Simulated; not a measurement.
# A free layer of ZrTeSe

Computed with an electronic-structure code (DFT PBE+D3(BJ), scalar-relativistic, plane waves, PAW, unless a step's input says otherwise).

## 1. The system as given

Symmetry: P3m1, No. 156, trigonal system. The conventional cell has a = 3.915 Å, b = 3.915 Å, c = 32.000 Å, α = 90.00°, β = 90.00°, γ = 120.00°. Around Zr (site symmetry 3m) lie 3 Se at 2.91 Å and 3 Te at 2.91 Å. Se (site symmetry 3m) has 3 Zr at 2.91 Å as nearest neighbours. Around Te (site symmetry 3m) lie 3 Zr at 2.91 Å.

Coordinates:

```
Zr Se Te
1.0
     3.91473    0.00000    0.00000
    -1.95736    3.39025    0.00000
     0.00000    0.00000   32.00000
Zr Se Te
1 1 1
Cartesian
  0.0000 0.0000 16.0000
  0.0000 2.2602 17.8376
  0.0000 2.2602 14.1624
```

## 2. Probe: one point on a coarse mesh

The sheet is isolated along c: the input cuts the Coulomb interaction between periodic copies.

Input file input.yaml:

```yaml
crystal:
  lattice:
    - [3.914726, 0.0, 0.0]
    - [-1.957363, 3.3902521649, 0.0]
    - [0.0, 0.0, 32.0]
  atoms:
    - { symbol: Zr, position: [0.0, 0.0, 0.5] }
    - { symbol: Se, position: [0.3333333333, 0.6666666667, 0.55742547] }
    - { symbol: Te, position: [0.3333333333, 0.6666666667, 0.44257453] }
  periodic: [true, true, false]
basis:
  ecutwfc: 420
kpoints:
  mp_grid: { grid: [6, 6, 1] }
hamiltonian:
  xc: pbe
  dispersion: d3bj
scf:
  occupations: { method: gaussian, width: 0.1 }
output:
  forces: true
  stress: true
  eigenvalues: true
```

What time and memory should one allow on 1 thread of an x86-64 CPU, shared host?

About 4.4 s, with a peak of 0.59 GiB.
